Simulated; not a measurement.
This script for a geometry optimisation of CH₇OPSi₂, SMILES C[SiH2]P1O[SiH2]1 with the program's Python interface holds a mistake.

`opt_ch7opsi2.py`:
```python
import dft as az
import numpy as np
import pandas as pd

GEOMETRY = """
C    -0.86900    1.46010    0.52390
Si    0.61380    0.55750    0.89210
P     1.53290   -0.19470   -0.98090
O     0.35000   -0.59160   -1.81030
Si    0.35600   -2.05570   -1.06920
H    -1.67490    0.88880    0.03660
H    -1.33320    1.91910    1.42840
H    -0.67640    2.36040   -0.16850
H     0.34090   -0.55750    1.85270
H     1.60310    1.44130    1.59670
H    -0.89850   -2.20590   -0.23410
H     0.73230   -3.07700   -2.03350
"""


def main() -> None:
    molecule = az.Crystal.molecule()
    for line in GEOMETRY.strip().splitlines():
        symbol, *xyz = line.split()
        molecule = molecule.atom(symbol, [float(v) for v in xyz])

    base = (
        molecule.calculation()
        .basis(gaussian="def2-SVP")
        .functional("pbe0")
    )
    symbols = [site.symbol for site in molecule.cartesian_sites]
    start = np.array([site.position_ang for site in molecule.cartesian_sites], dtype=float)
    data = base.relax(force_tolerance=0.01, max_steps=30).run(threads=1).report
    end = np.array(data["positions_ang"])

    print(f"E = {data['free_energy_ev']:.6f} eV = {data['free_energy_ev'] / 27.211386246:.7f} Ha")
    print("converged:", data.converged, " doubts:", data["published_state_doubts"] or "none")

    print("final positions (A) and the move of each atom")
    for symbol, xyz, old in zip(symbols, end, start):
        print(f"{symbol:2s} {xyz[0]:10.5f} {xyz[1]:10.5f} {xyz[2]:10.5f}   {np.linalg.norm(xyz - old):7.4f}")

    charges = data["charge_distribution"]
    table = pd.DataFrame({"atom": symbols, "mulliken": charges["mulliken_charges_e"], "lowdin": charges["lowdin_charges_e"]})
    print(table.round(3).to_string())
    print("dipole (e A):", np.round(charges["dipole_moment_e_ang"], 4) + 0.0)
    with open("ch7opsi2_opt.xyz", "w") as handle:
        handle.write(f"{len(symbols)}\nrelaxed CH7OPSi2\n")
        handle.writelines(f"{s:2s} {x:11.6f} {y:11.6f} {z:11.6f}\n" for s, (x, y, z) in zip(symbols, end))


if __name__ == "__main__":
    main()
```

```console
$ python opt_ch7opsi2.py
E = -28218.402508 eV = -1037.0071650 Ha
Traceback (most recent call last):
  File "opt_ch7opsi2.py", line 54, in <module>
    main()
    ~~~~^^
  File "opt_ch7opsi2.py", line 38, in main
    print("converged:", data.converged, " doubts:", data["published_state_doubts"] or "none")
                        ^^^^^^^^^^^^^^
AttributeError: 'dict' object has no attribute 'converged'
```

Why does it end like this?

The fault: the report is a dict and is read by key. The cap on steps that the faulty run carried goes too. The change:

```diff
--- before
+++ after
@@ -33,3 +33,3 @@
     start = np.array([site.position_ang for site in molecule.cartesian_sites], dtype=float)
-    data = base.relax(force_tolerance=0.01, max_steps=30).run(threads=1).report
+    data = base.relax(force_tolerance=0.01).run(threads=1).report
     end = np.array(data["positions_ang"])
@@ -37,3 +37,3 @@
     print(f"E = {data['free_energy_ev']:.6f} eV = {data['free_energy_ev'] / 27.211386246:.7f} Ha")
-    print("converged:", data.converged, " doubts:", data["published_state_doubts"] or "none")
+    print("converged:", data["converged"], " doubts:", data["published_state_doubts"] or "none")
```

The mended script runs so:

Running `python opt_ch7opsi2.py` prints:
```text
E = -28218.402508 eV = -1037.0071650 Ha
converged: True  doubts: none
final positions (A) and the move of each atom
C    -0.84686    1.90647    0.57622    0.4500
Si    0.39398    0.52021    0.83530    0.2301
P     1.15829   -0.13619   -1.21607    0.4462
O    -0.34775   -0.95473   -1.73900    0.7898
Si    0.57236   -2.22986   -1.12628    0.2836
H    -1.65503    1.55615   -0.08392    0.6784
H    -1.29041    2.22134    1.53346    0.3228
H    -0.37131    2.78100    0.10725    0.5882
H    -0.25658   -0.61956    1.55731    0.6694
H     1.57979    0.97867    1.62795    0.4643
H     0.04817   -2.88997    0.09602    1.2137
H     1.09234   -3.18873   -2.13434    0.3902
   atom  mulliken  lowdin
0     C    -0.353  -0.141
1    Si     0.357   0.205
2     P     0.041   0.199
3     O    -0.537  -0.196
4    Si     0.448   0.159
5     H     0.096   0.025
6     H     0.085   0.021
7     H     0.085   0.022
8     H    -0.064  -0.073
9     H    -0.059  -0.076
10    H    -0.052  -0.072
11    H    -0.046  -0.073
dipole (e A): [ 0.0628 -0.1408  0.2759]
```

File `ch7opsi2_opt.xyz` afterwards:
```text
12
relaxed CH7OPSi2
C    -0.846860    1.906470    0.576225
Si    0.393984    0.520208    0.835295
P     1.158292   -0.136186   -1.216071
O    -0.347745   -0.954727   -1.738996
Si    0.572364   -2.229862   -1.126281
H    -1.655027    1.556150   -0.083916
H    -1.290412    2.221344    1.533455
H    -0.371314    2.780995    0.107250
H    -0.256584   -0.619563    1.557307
H     1.579794    0.978668    1.627946
H     0.048170   -2.889968    0.096021
H     1.092340   -3.188728   -2.134335
```

Notes:
- Total energies depend on the basis set; only differences at equal settings carry meaning.
- The end point is the stationary point reached from this start; no frequency run checks that it is a minimum, and the basis set is modest.
- The Löwdin charges here are taken after orthogonalising the functions within each atom; they differ from plain Löwdin charges, and their signs can be unphysical.
- Hardware and time: 2.5 min on 1 thread of Arm Neoverse V1 (shared host), peak memory 0.39 GiB.

(Lines on the test bed's own set-up are left out of the output.)
